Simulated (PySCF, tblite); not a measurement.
**C5H6F2GeO: geometry, infrared bands and NMR shifts**

What infrared bands and NMR shifts should C5H6F2GeO (`CO[C]1=CC(F)=[CH][Ge@@H]1[F]`) show?

The runs use tblite 0.8.0 and PySCF 2.14.0, with density-fitted response routines of our own; the level of theory stands in each step. All values are computed, except where a source is named. Atoms count from 0, in the outputs and in this text.

### Step 1. The molecule as given

15 atoms, charge 0, multiplicity 1; geometry from: force field or distance geometry start.

Bonds of the start (Å): C0–O1 1.44, O1–C2 1.39, C2–C3 1.34, C3–C4 1.48, C4–F5 1.36, C4–C6 1.32, C6–Ge7 1.91, Ge7–F8 1.75, Ge7–C2 1.91, C0–H9 1.10, C0–H10 1.11, C0–H11 1.11, C3–H12 1.07, C6–H13 1.08, Ge7–H14 1.54.

### Step 2. Geometry optimisation with GFN2-xTB

What the job is given:

```
{"job": {"kind": "relax", "xc": "GFN2-xTB", "basis": "xTB"}, "charge": 0, "multiplicity": 1}
C      2.506400    -0.227500    -0.652400
O      1.212900    -0.544800    -1.187600
C      0.038300    -0.270300    -0.496900
C     -1.164800    -0.564600    -1.004500
C     -2.302000    -0.199000    -0.132400
F     -3.590500    -0.437700    -0.501800
C     -1.988200     0.396200     1.005700
Ge    -0.098900     0.587500     1.209400
F      0.391600     2.263400     1.131400
H      3.275100    -0.550600    -1.364100
H      2.653600    -0.751000     0.312700
H      2.577400     0.869600    -0.501200
H     -1.294800    -1.057100    -1.944400
H     -2.717600     0.723300     1.730400
H      0.497100    -0.229300     2.373800
```

Launch:

```console
OMP_NUM_THREADS=1 python probes_run.py task.json out
```

The driver reads the jobs from task.json and runs them one after another.

Standard output:

```text
step      E/eV     max force
  0    -794.20890    2.962
  1    -794.35306    1.118
  2    -794.43330    0.908
  3    -794.52699    0.486
  4    -794.55788    0.412
  5    -794.58640    0.453
  6    -794.61158    0.378
  7    -794.62948    0.424
  8    -794.64182    0.343
  9    -794.65191    0.236
 10    -794.65982    0.222
 11    -794.66585    0.196
 12    -794.66952    0.164
 13    -794.67185    0.168
 14    -794.67380    0.137
 15    -794.67539    0.108
 16    -794.67650    0.100
 17    -794.67709    0.063
 18    -794.67739    0.038
 19    -794.67762    0.040
 20    -794.67786    0.046
 21    -794.67806    0.040
 22    -794.67821    0.030
 23    -794.67833    0.033
 24    -794.67850    0.051
 25    -794.67879    0.077
 26    -794.67922    0.093
 27    -794.67966    0.077
 28    -794.67994    0.041
 29    -794.68007    0.029
 30    -794.68016    0.028
 31    -794.68024    0.029
 32    -794.68032    0.020
 33    -794.68036    0.015
 34    -794.68039    0.010
```

Along the way: (not every step is listed)

| step | energy from step 0 (eV) | largest force (eV/Å) |
| --- | --- | --- |
| 0 | 0.0000 | 2.9624 |
| 1 | -0.1442 | 1.1177 |
| 2 | -0.2244 | 0.9081 |
| 3 | -0.3181 | 0.4859 |
| 4 | -0.3490 | 0.4118 |
| 5 | -0.3775 | 0.4527 |
| 6 | -0.4027 | 0.3782 |
| 7 | -0.4206 | 0.4244 |
| 8 | -0.4329 | 0.3432 |
| 10 | -0.4509 | 0.2216 |
| 12 | -0.4606 | 0.1638 |
| 14 | -0.4649 | 0.1374 |
| 16 | -0.4676 | 0.0997 |
| 18 | -0.4685 | 0.0377 |
| 20 | -0.4690 | 0.0461 |
| 22 | -0.4693 | 0.0305 |
| 24 | -0.4696 | 0.0511 |
| 26 | -0.4703 | 0.0931 |
| 28 | -0.4710 | 0.0412 |
| 29 | -0.4712 | 0.0294 |
| 30 | -0.4713 | 0.0278 |
| 31 | -0.4713 | 0.0290 |
| 32 | -0.4714 | 0.0199 |
| 33 | -0.4715 | 0.0149 |
| 34 | -0.4715 | 0.0100 |

Close pairs (by a distance rule), those that changed most:

| bond | before (Å) | after (Å) | change (Å) |
| --- | --- | --- | --- |
| C2–Ge7 | 1.915 | 2.007 | +0.092 |
| O1–C2 | 1.390 | 1.337 | -0.053 |
| C6–Ge7 | 1.910 | 1.944 | +0.034 |
| C3–C4 | 1.479 | 1.451 | -0.028 |
| C0–O1 | 1.435 | 1.409 | -0.026 |
| Ge7–H14 | 1.542 | 1.518 | -0.025 |
| C4–F5 | 1.361 | 1.343 | -0.019 |
| Ge7–F8 | 1.748 | 1.766 | +0.018 |

The next job starts from the end point, and lists it.

### Step 3. Vibrational analysis with GFN2-xTB

What the job is given:

```
{"job": {"kind": "ir", "xc": "GFN2-xTB", "basis": "xTB"}, "charge": 0, "multiplicity": 1}
C      2.426584    -0.226667    -0.655384
O      1.211561    -0.635590    -1.239780
C      0.104460    -0.321746    -0.559498
C     -1.137672    -0.571197    -1.011176
C     -2.230505    -0.177192    -0.142339
F     -3.466058    -0.422684    -0.607411
C     -2.027127     0.399146     1.050054
Ge    -0.097263     0.506414     1.257702
F      0.497005     2.169084     1.217641
H      3.217096    -0.512539    -1.346679
H      2.581328    -0.726847     0.309044
H      2.441840     0.857850    -0.504200
H     -1.359773    -1.024099    -1.963555
H     -2.826097     0.695356     1.702985
H      0.660206    -0.001300     2.470686
```

Standard output:

```text
mode    cm-1     km/mol
  1      60.8      5.69
  2      86.9      3.62
  3     113.0      8.08
  4     141.4      0.12
  5     168.2      3.07
  6     230.6      1.08
  7     234.2     13.59
  8     291.8     15.65
  9     352.7      1.20
 10     389.6     19.00
 11     414.9     16.04
 12     458.5    119.54
 13     497.3     22.77
 14     535.8     64.16
 15     572.1      4.65
 16     579.7     19.46
 17     623.3     59.92
 18     714.2     29.49
 19     723.8     64.04
 20     821.6     33.39
 21     949.0     19.07
 22    1020.3     22.04
 23    1061.7     84.09
 24    1120.5      1.56
 25    1136.8      7.62
 26    1147.0    193.21
 27    1229.0    226.32
 28    1307.1     42.60
 29    1399.1      1.61
 30    1452.1     10.75
 31    1455.8     12.68
 32    1559.4    262.93
 33    1622.8    192.67
 34    1847.6    421.89
 35    2903.3     33.92
 36    2936.6     17.63
 37    3033.7      6.56
 38    3109.8     11.22
 39    3132.2      4.06
```

The strongest bands and the atoms that carry them (share of the mass-weighted mode):

| cm⁻¹ | km/mol | atoms |
| --- | --- | --- |
| 458 | 119.5 | F8 68 %, Ge7 20 % |
| 536 | 64.2 | H14 62 % |
| 1062 | 84.1 | H13 53 %, C6 16 %, F5 13 %, C4 13 % |
| 1147 | 193.2 | H12 34 %, O1 17 %, C4 15 %, H13 11 % |
| 1229 | 226.3 | C2 38 %, O1 25 %, H12 13 % |
| 1559 | 262.9 | C4 37 %, C6 23 %, C2 21 %, C3 17 % |
| 1623 | 192.7 | C2 32 %, C3 27 %, C4 23 %, C6 14 % |
| 1848 | 421.9 | H14 98 % |

### Step 4. Shielding tensors: PBE0/pcSseg-1

Settings changed since step 3:

```diff
@@ -1,2 +1,2 @@
-{"job": {"kind": "ir", "xc": "GFN2-xTB", "basis": "xTB"}, "charge": 0, "multiplicity": 1}
+{"job": {"kind": "nmr", "xc": "PBE0", "basis": "pcSseg-1"}, "charge": 0, "multiplicity": 1}
 C      2.426584    -0.226667    -0.655384
```

Method: GIAO PBE0/pcSseg-1 NMR shielding, non-relativistic, gas phase.

Standard output:

```text
coarse grid: 63928 points
cycle   1  E = -2544.8207177536  dE =  7.331e-01  |g| = 1.234e+00  |ddm| = 3.855e+00
cycle   2  E = -2544.5564786226  dE =  2.642e-01  |g| = 1.768e+00  |ddm| = 1.865e+00
cycle   3  E = -2544.9933570933  dE = -4.369e-01  |g| = 2.654e-01  |ddm| = 1.300e+00
cycle   4  E = -2545.0041655837  dE = -1.081e-02  |g| = 8.100e-02  |ddm| = 2.333e-01
cycle   5  E = -2545.0051067716  dE = -9.412e-04  |g| = 1.766e-02  |ddm| = 7.086e-02
cycle   6  E = -2545.0051662089  dE = -5.944e-05  |g| = 9.649e-03  |ddm| = 2.450e-02
cycle   7  E = -2545.0051886974  dE = -2.249e-05  |g| = 1.667e-03  |ddm| = 9.135e-03
cycle   8  E = -2545.0051891730  dE = -4.756e-07  |g| = 6.001e-04  |ddm| = 1.486e-03
final grid: 135728 points
cycle   9  E = -2545.0053169830  dE =  3.590e-08  |g| = 8.902e-04  |ddm| = 1.649e-03
cycle  10  E = -2545.0053167794  dE =  2.036e-07  |g| = 1.373e-03  |ddm| = 1.577e-03
cycle  11  E = -2545.0053171304  dE = -3.510e-07  |g| = 7.190e-05  |ddm| = 9.737e-04
cycle  12  E = -2545.0053171315  dE = -1.075e-09  |g| = 1.273e-05  |ddm| = 5.821e-05
cycle  13  E = -2545.0053171315  dE = -6.366e-12  |g| = 6.781e-06  |ddm| = 1.518e-05
converged SCF energy = -2545.0053171315

GIAO shielding tensors (ppm)
atom      isotropic    diamagn.    paramagn.     s11        s22        s33       span
  0 C      123.804     246.894    -123.090     89.287    101.018    181.106     91.819
  1 O      208.960     395.429    -186.469     73.920    254.346    298.615    224.696
  2 C        8.421     261.719    -253.298    -73.482     20.910     77.833    151.316
  3 C       72.745     255.246    -182.501    -16.716     98.522    136.429    153.145
  4 C        1.894     253.069    -251.176   -104.185     50.371     59.495    163.679
  5 F      241.141     474.131    -232.990    121.756    254.294    347.374    225.619
  6 C      103.299     266.005    -162.706     24.291    121.556    164.051    139.760
  7 Ge    1310.336    2754.727   -1444.391   1167.444   1348.117   1415.447    248.002
  8 F      400.582     476.294     -75.711    357.647    408.173    435.927     78.280
  9 H       27.598      27.804      -0.206     23.634     25.728     33.431      9.798
 10 H       27.890      29.853      -1.963     24.804     26.408     32.457      7.653
 11 H       27.632      29.784      -2.152     23.871     26.963     32.061      8.190
 12 H       26.031      31.259      -5.228     24.126     24.550     29.416      5.290
 13 H       27.193      30.011      -2.818     24.312     26.684     30.582      6.270
 14 H       25.314      27.827      -2.512     19.321     20.360     36.261     16.941
```

Wall time 97 s (1 thread of Arm Neoverse N1, shared host); peak memory 1 GiB.

The references, computed at this level on geometries of the same kind, shield at (ppm): 1H TMS 31.72, 13C TMS 186.9, 19F CFCl3 170.9, 17O H2O 336.1, 73Ge GeMe4 1331. Their shielding less the atom's gives the shift. The references are single molecules in the gas phase, so shifts against H2O, NH3, PH3, H3PO4 or CFCl3 are not on the usual liquid scales and can be off by tens of ppm. Atoms listed in one row are averaged.

| atoms | environment | σ (ppm) | δ (ppm) |
| --- | --- | --- | --- |
| C4 | fully substituted alkene carbon | 1.9 | 185.0 |
| C2 | alkene carbon bearing oxygen | 8.4 | 178.5 |
| C3 | β carbon of an enol-ether or enamine type C=C | 72.7 | 114.2 |
| C6 | alkene CH | 103.3 | 83.6 |
| C0 | methyl carbon bonded to O | 123.8 | 63.1 |
| H14 | hydrogen on a germanium bonded to 2 C, F, in a 5-membered ring | 25.31 | 6.40 |
| H12 | hydrogen on a β carbon of an enol-ether or enamine type C=C | 26.03 | 5.69 |
| H13 | hydrogen on an alkene CH | 27.19 | 4.52 |
| H9, H10, H11 | hydrogen on a methyl carbon bonded to O | 27.71 | 4.01 |
| O1 | ether oxygen | 209.0 | 127.1 |
| F5 | vinylic fluorine | 241.1 | -70.2 |
| F8 | fluorine bonded to Ge | 400.6 | -229.6 |
| Ge7 | germanium bonded to 2 C, F, H, in a 5-membered ring | 1310 | 21 |

Charges from the same density, by scheme (e):

| atoms | Mulliken | IAO | Hirshfeld | ESP fit |
| --- | --- | --- | --- | --- |
| C0 | -0.05 | -0.21 | -0.03 | -0.06 |
| O1 | -0.44 | -0.29 | -0.10 | -0.24 |
| C2 | -0.08 | -0.02 | 0.00 | 0.08 |
| C3 | -0.16 | -0.25 | -0.10 | -0.39 |
| C4 | 0.34 | 0.33 | 0.09 | 0.42 |
| F5 | -0.27 | -0.26 | -0.07 | -0.17 |
| C6 | -0.51 | -0.53 | -0.20 | -0.69 |
| Ge7 | 1.06 | 1.03 | 0.46 | 0.75 |
| F8 | -0.50 | -0.53 | -0.26 | -0.35 |

Mayer bond orders: C0–O1 0.89, O1–C2 1.02, C2–C3 1.65, C3–C4 1.11, C4–F5 0.94, C4–C6 1.73, C6–Ge7 0.89, Ge7–F8 0.80, Ge7–C2 0.77.

Ring of atoms C2, C3, C4, C6, Ge7: NICS(0) -0.7, NICS(1) 0.0, NICS(1)zz 9.1 ppm (means of both faces).

Orbitals, density, ELF and potential are computed afterwards from the orbital file.

Frontier orbitals at PBE0/pcSseg-1, with the share of their density that lies nearest to each atom:

| orbital | energy (eV) | lies on |
| --- | --- | --- |
| HOMO | -6.45 | C6 29 %; C3 21 %; C2 15 % |
| LUMO | -1.90 | C2 23 %; C4 15 %; Ge7 13 % |

ELF in a plane through or near 11 of the atoms.

Ten even steps from '0' (0.00) to '9' (1.00):
```
0000000000000000000000000000
0000000000000000000000000000
0000000000000000000000000000
0000000000000000000000000000
0000000000000010000000000000
0000000000001222221147300000
0000000000002143265699940000
0000000000011476187799950000
0000000343014142485289710000
0000012455118972147850000000
0001688184326462133441210000
0004999848676357592178851000
0003999517455470665374851000
0000698017982046761178720000
0000000004640079992034200000
0000000001100089994001000000
0000000000000038971000000000
0000000000000000000000000000
0000000000000000000000000000
0000000000000000000000000000
```
The map spans 12.0 Å across and 10.0 Å up, centred on the molecule. Atoms in the plane (x, y in Å): C0 (-2.5, -0.3), O1 (-1.4, -1.2), C2 (-0.2, -0.6), C3 (0.9, -1.3), C4 (2.2, -0.6), F5 (3.3, -1.3), C6 (2.2, 0.8), Ge7 (0.3, 1.3), H9 (-3.4, -0.9), H12 (1.0, -2.4), H13 (3.1, 1.4).

On the surface of density 0.002 e/bohr³ the electrostatic potential runs from -1.33 V near F8 to 1.45 V near H14.

### Step 5. What came out

```
                                                              quantity                                value
                             strongest single infrared mode (GFN2-xTB)                1848 cm⁻¹, 422 km/mol
                                          zero-point energy (GFN2-xTB)                        59.2 kcal/mol
                                13C shifts against TMS (PBE0/pcSseg-1)  185.0, 178.5, 114.2, 83.6, 63.1 ppm
1H shifts against TMS (PBE0/pcSseg-1, means over atoms taken as alike)           6.40, 5.69, 4.52, 4.01 ppm
                                17O shifts against H2O (PBE0/pcSseg-1)                            127.1 ppm
                              19F shifts against CFCl3 (PBE0/pcSseg-1)                    -70.2, -229.6 ppm
                             73Ge shifts against GeMe4 (PBE0/pcSseg-1)                               21 ppm
                                 surface potential, least and greatest                   -1.33 V and 1.45 V
```

What this shows: Over 34 steps the energy fell by 0.471 eV; of the close pairs, C2–Ge7 changed most, 1.915 to 2.007 Å. All 39 modes are real, so the xTB geometry is a minimum. The strongest single mode, at 1848 cm⁻¹, moves mainly H14. Unscaled tight-binding wavenumbers are off by several per cent, some by more. Its intensities can rank the bands wrongly. At PBE0/pcSseg-1: The widest tensor belongs to Ge7: span 248 ppm, with a paramagnetic part of -1444 ppm. By nearest atom (PBE0/pcSseg-1), the HOMO sits on C6 29 %; C3 21 % and the LUMO on C2 23 %; C4 15 %. Spin-orbit coupling is left out, which matters for shieldings and couplings at and beside the heavy atoms.
